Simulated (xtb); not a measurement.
# GFN2-xTB run of C2H3BF2 (SMILES B/C(F)=C\F), part 2 of 2

xtb 6.7.1.

## 3. The distorted shape: energy and one-electron properties at GFN2-xTB

geom.xyz

```xyz
8

B      0.45261400     1.06255800    -0.01339500
C      0.03502400    -0.42104200     0.00505500
F      1.00029400    -1.37861200     0.02823500
C     -1.21058600    -0.91708200     0.00263500
F     -2.27948600    -0.12994200    -0.01677500
H     -0.38407600     1.87212800    -0.03140500
H      1.86821000     1.40392000    -0.00452000
H     -1.46378600    -1.96982200     0.01774500
```

Launch:

```bash
$ xtb geom.xyz -v --ceh > xtb.out
```

The program printed:

```text
* xtb version 6.7.1
$$$$$$$$$$$$$$$$$$$$$$$$$$$$$$$$$$$$$$$$$$$$$$$$$$$$$$$$$$$$$$$$$$$$$$$$
 CONSTRAINTS & SCANS: DEBUG SECTION
$$$$$$$$$$$$$$$$$$$$$$$$$$$$$$$$$$$$$$$$$$$$$$$$$$$$$$$$$$$$$$$$$$$$$$$$
   ID    Z sym.   atoms
    1    5 B      1
    2    6 C      2, 4
    3    9 F      3, 5
    4    1 H      6-8
$$$$$$$$$$$$$$$$$$$$$$$$$$$$$$$$$$$$$$$$$$$$$$$$$$$$$$$$$$$$$$$$$$$$$$$$

           -------------------------------------------------
          |                Calculation Setup                |
           -------------------------------------------------

          program call               : xtb geom.xyz -v --ceh
          coordinate file            : geom.xyz
          xtbhome directory          : .
          path for xtb               : <dir>
          xcontrol input file        : geom.xyz
          omp threads                :                     1

molecular fragmentation (1/2 indicates fragments):
11111121
# atoms in fragment 1/2:     7     1
 fragment masses (1/2) :       74.85        1.01
CMA distance (Bohr)    :   5.638
constraining FC (au)   :  0.0500
------------------------------------
 Calculation of CEH charges
 CEH charges written to ceh.charges
------------------------------------

           -------------------------------------------------
          |                 G F N 2 - x T B                 |
           -------------------------------------------------

      * Hamiltonian:
        H0-scaling (s, p, d)           1.850000    2.230000    2.230000
        zeta-weighting                 0.500000
      * Dispersion:
        s8                             2.700000
        a1                             0.520000
        a2                             5.000000
        s9                             5.000000
      * Repulsion:
        kExp                           1.500000    1.000000
        rExp                           1.000000
      * Coulomb:
        alpha                          2.000000
        third order                    shell-resolved
        anisotropic                    true
        a3                             3.000000
        a5                             4.000000
        cn-shift                       1.200000
        cn-exp                         4.000000
        max-rad                        5.000000

          ...................................................
          :                      SETUP                      :
          :.................................................:
          :  # basis functions                  23          :
          :  # atomic orbitals                  23          :
          :  # shells                           13          :
          :  # electrons                        28          :
          :  max. iterations                   250          :
          :  Hamiltonian                  GFN2-xTB          :
          :  restarted?                      false          :
          :  GBSA solvation                  false          :
          :  PC potential                    false          :
          :  electronic temp.          300.0000000     K    :
          :  accuracy                    1.0000000          :
          :  -> integral cutoff          0.2500000E+02      :
          :  -> integral neglect         0.1000000E-07      :
          :  -> SCF convergence          0.1000000E-05 Eh   :
          :  -> wf. convergence          0.1000000E-03 e    :
          :  Broyden damping             0.4000000          :
          :  net charge                          0          :
          :  unpaired electrons                  0          :
          ...................................................

 iter      E             dE          RMSdq      gap      omega  full diag
   1    -16.4682484 -0.164682E+02  0.104E+01    3.33       0.0  T
   2    -16.5423411 -0.740927E-01  0.708E+00    2.42       1.0  T
   3    -16.5390977  0.324337E-02  0.249E+00    3.15       1.0  T
   4    -16.5501978 -0.111001E-01  0.102E+00    3.12       1.0  T
   5    -16.5545563 -0.435848E-02  0.335E-01    3.27       1.0  T
   6    -16.5547329 -0.176587E-03  0.144E-01    3.27       1.0  T
   7    -16.5548942 -0.161345E-03  0.452E-02    3.25       1.0  T
   8    -16.5548980 -0.375802E-05  0.127E-02    3.25       2.8  T
   9    -16.5548982 -0.248474E-06  0.231E-03    3.25      15.3  T
  10    -16.5548982 -0.936902E-08  0.666E-04    3.25      53.1  T
  11    -16.5548982  0.262546E-09  0.292E-04    3.25     121.2  T

   *** convergence criteria satisfied after 11 iterations ***

         #    Occupation            Energy/Eh            Energy/eV
      -------------------------------------------------------------
         1        2.0000           -0.8538471             -23.2344
       ...           ...                  ...                  ...
         8        2.0000           -0.5381034             -14.6425
         9        2.0000           -0.5307684             -14.4429
        10        2.0000           -0.5086771             -13.8418
        11        2.0000           -0.4947857             -13.4638
        12        2.0000           -0.4523889             -12.3101
        13        2.0000           -0.4406884             -11.9917
        14        2.0000           -0.4397545             -11.9663 (HOMO)
        15                         -0.3203109              -8.7161 (LUMO)
        16                         -0.1967627              -5.3542
        17                         -0.0477688              -1.2999
        18                          0.0129816               0.3532
        19                          0.1082135               2.9446
       ...                                ...                  ...
        23                          0.5448504              14.8261
      -------------------------------------------------------------
                  HL-Gap            0.1194437 Eh            3.2502 eV
             Fermi-level           -0.3800327 Eh          -10.3412 eV

 SCC (total)                   0 d,  0 h,  0 min,  0.003 sec
 SCC setup                      ...        0 min,  0.000 sec (  1.859%)
 Dispersion                     ...        0 min,  0.000 sec (  0.861%)
 classical contributions        ...        0 min,  0.000 sec (  0.230%)
 integral evaluation            ...        0 min,  0.000 sec ( 14.578%)
 iterations                     ...        0 min,  0.002 sec ( 52.376%)
 molecular gradient             ...        0 min,  0.001 sec ( 28.181%)
 printout                       ...        0 min,  0.000 sec (  1.718%)

         :::::::::::::::::::::::::::::::::::::::::::::::::::::
         ::                     SUMMARY                     ::
         :::::::::::::::::::::::::::::::::::::::::::::::::::::
         :: total energy             -16.441512683604 Eh    ::
         :: gradient norm              0.078321982568 Eh/a0 ::
         :: HOMO-LUMO gap              3.250228166100 eV    ::
         ::.................................................::
         :: HOMO orbital eigv.       -11.966330202554 eV    ::
         :: LUMO orbital eigv.        -8.716102036454 eV    ::
         ::.................................................::
         :: SCC energy               -16.554897260449 Eh    ::
         :: -> isotropic ES            0.035093295915 Eh    ::
         :: -> anisotropic ES          0.002179024673 Eh    ::
         :: -> anisotropic XC         -0.004822522188 Eh    ::
         :: -> dispersion             -0.003565780163 Eh    ::
         :: repulsion energy           0.113384576845 Eh    ::
         :: add. restraining           0.000000000000 Eh    ::
         :: total charge              -0.000000000000 e     ::
         ::.................................................::
         :: atomisation energy         1.829631360055 Eh    ::
         :::::::::::::::::::::::::::::::::::::::::::::::::::::

           -------------------------------------------------
          |                Property Printout                |
           -------------------------------------------------

    * Orbital Energies and Occupations

         #    Occupation            Energy/Eh            Energy/eV
      -------------------------------------------------------------
         1        2.0000           -0.8538471             -23.2344
         2        2.0000           -0.8265715             -22.4922
         3        2.0000           -0.6724075             -18.2971
         4        2.0000           -0.6148810             -16.7318
         5        2.0000           -0.5870074             -15.9733
         6        2.0000           -0.5703147             -15.5191
         7        2.0000           -0.5658095             -15.3965
         8        2.0000           -0.5381034             -14.6425
         9        2.0000           -0.5307684             -14.4429
        10        2.0000           -0.5086771             -13.8418
        11        2.0000           -0.4947857             -13.4638
        12        2.0000           -0.4523889             -12.3101
        13        2.0000           -0.4406884             -11.9917
        14        2.0000           -0.4397545             -11.9663 (HOMO)
        15                         -0.3203109              -8.7161 (LUMO)
        16                         -0.1967627              -5.3542
        17                         -0.0477688              -1.2999
        18                          0.0129816               0.3532
        19                          0.1082135               2.9446
        20                          0.1655828               4.5057
        21                          0.3098047               8.4302
        22                          0.4074611              11.0876
        23                          0.5448504              14.8261
      -------------------------------------------------------------
                  HL-Gap            0.1194437 Eh            3.2502 eV
             Fermi-level           -0.3800327 Eh          -10.3412 eV

     #   Z          covCN         q      C6AA      α(0)
     1   5 B        2.316     0.238    26.841    10.083
     2   6 C        2.669     0.081    26.172     8.371
     3   9 F        0.791    -0.222    11.468     4.000
     4   6 C        2.700     0.127    25.185     8.214
     5   9 F        0.787    -0.177    11.004     3.918
     6   1 H        0.941    -0.049     4.057     3.149
     7   1 H        0.471    -0.083     8.306     4.993
     8   1 H        0.925     0.085     1.929     2.172

 Mol. C6AA /au·bohr⁶  :        783.260651
 Mol. C8AA /au·bohr⁸  :      18317.407313
 Mol. α(0) /au        :         44.900581

Wiberg/Mayer (AO) data.
largest (>0.10) Wiberg bond orders for each atom

 ---------------------------------------------------------------------------
     #   Z sym  total        # sym  WBO       # sym  WBO       # sym  WBO
 ---------------------------------------------------------------------------
     1   5 B    3.166 --     2 C    1.052     6 H    0.984     7 H    0.976
     2   6 C    3.840 --     4 C    1.731     1 B    1.052     3 F    0.962
     3   9 F    1.085 --     2 C    0.962
     4   6 C    3.880 --     2 C    1.731     5 F    1.015     8 H    0.952
     5   9 F    1.162 --     4 C    1.015
     6   1 H    0.998 --     1 B    0.984
     7   1 H    0.993 --     1 B    0.976
     8   1 H    0.993 --     4 C    0.952
 ---------------------------------------------------------------------------

Topologies differ in total number of bonds
Writing topology from bond orders to xtbtopo.mol

molecular dipole:
                 x           y           z       tot (Debye)
 q only:       -0.231       0.106      -0.004
   full:       -0.324      -0.114      -0.003       0.873
molecular quadrupole (traceless):
                xx          xy          yy          xz          yz          zz
 q only:       -3.578       3.062       1.683      -0.091       0.026       1.896
  q+dip:       -3.053       5.589       1.813      -0.118       0.034       1.240
   full:       -4.686       4.678       0.884      -0.141       0.076       3.801

           -------------------------------------------------
          | TOTAL ENERGY              -16.441512683604 Eh   |
          | GRADIENT NORM               0.078321982568 Eh/α |
          | HOMO-LUMO GAP               3.250228166100 eV   |
           -------------------------------------------------

------------------------------------------------------------------------
 unit  open   action     filename
   10 false : read       geom.xyz
   10 false : read       geom.xyz
   10 false : read       geom.xyz
   10 false : read       <dir>
   10 false : written    ceh.charges
   10 false : written    charges
   10 false : written    wbo
   10 false : written    xtbtopo.mol
   10 false : written    xtbrestart

------------------------------------------------------------------------
------------------------------------------------------------------------
 total:
 * wall-time:     0 d,  0 h,  0 min,  0.011 sec
 *  cpu-time:     0 d,  0 h,  0 min,  0.011 sec
 * ratio c/w:     1.000 speedup
 SCF:
 * wall-time:     0 d,  0 h,  0 min,  0.003 sec
 *  cpu-time:     0 d,  0 h,  0 min,  0.003 sec
 * ratio c/w:     1.000 speedup
```

Standard error:

```text
normal termination of xtb
```

Run time: 0.029 s. Hardware: 1 thread of Intel Xeon Platinum 8488C (Sapphire Rapids), shared host.

Atomic charges (e):

| atom | Mulliken | Ceh |
| --- | --- | --- |
| B1 | +0.238 | +0.187 |
| C2 | +0.081 | -0.023 |
| F3 | -0.222 | -0.135 |
| C4 | +0.127 | +0.212 |
| F5 | -0.177 | -0.048 |
| H6 | -0.049 | -0.081 |
| H7 | -0.083 | -0.136 |
| H8 | +0.085 | +0.023 |

## 4. What came out

This closing draws on all 2 parts.

At GFN2-xTB:

| quantity | value |
| --- | --- |
| first shape: total energy | -16.46350 Eh |
| first shape: dipole moment | 0.51 D |
| first shape: HOMO energy | -11.89 eV |
| first shape: LUMO energy | -8.62 eV |
| first shape: HOMO–LUMO gap | 3.28 eV |
| first shape: dispersion energy | -8.48 kJ/mol |
| first shape: largest force on an atom | 0.029 eV/Å |
| first shape: mean polarisability (D4 model) | 40.2 bohr³ |
| distorted shape: total energy | -16.44151 Eh |
| distorted shape: dipole moment | 0.87 D |
| distorted shape: HOMO energy | -11.97 eV |
| distorted shape: LUMO energy | -8.72 eV |
| distorted shape: HOMO–LUMO gap | 3.25 eV |
| distorted shape: dispersion energy | -9.36 kJ/mol |
| distorted shape: mean polarisability (D4 model) | 44.9 bohr³ |
| energy change with the B1–H7 bond stretched from 1.165 to 1.456 Å | 0.598 eV |

In words: With the B1–H7 bond stretched from 1.165 to 1.456 Å the energy rises by 0.60 eV (57.7 kJ/mol). Mulliken charges (distorted shape) run from -0.22 on F3 to +0.24 on B1.
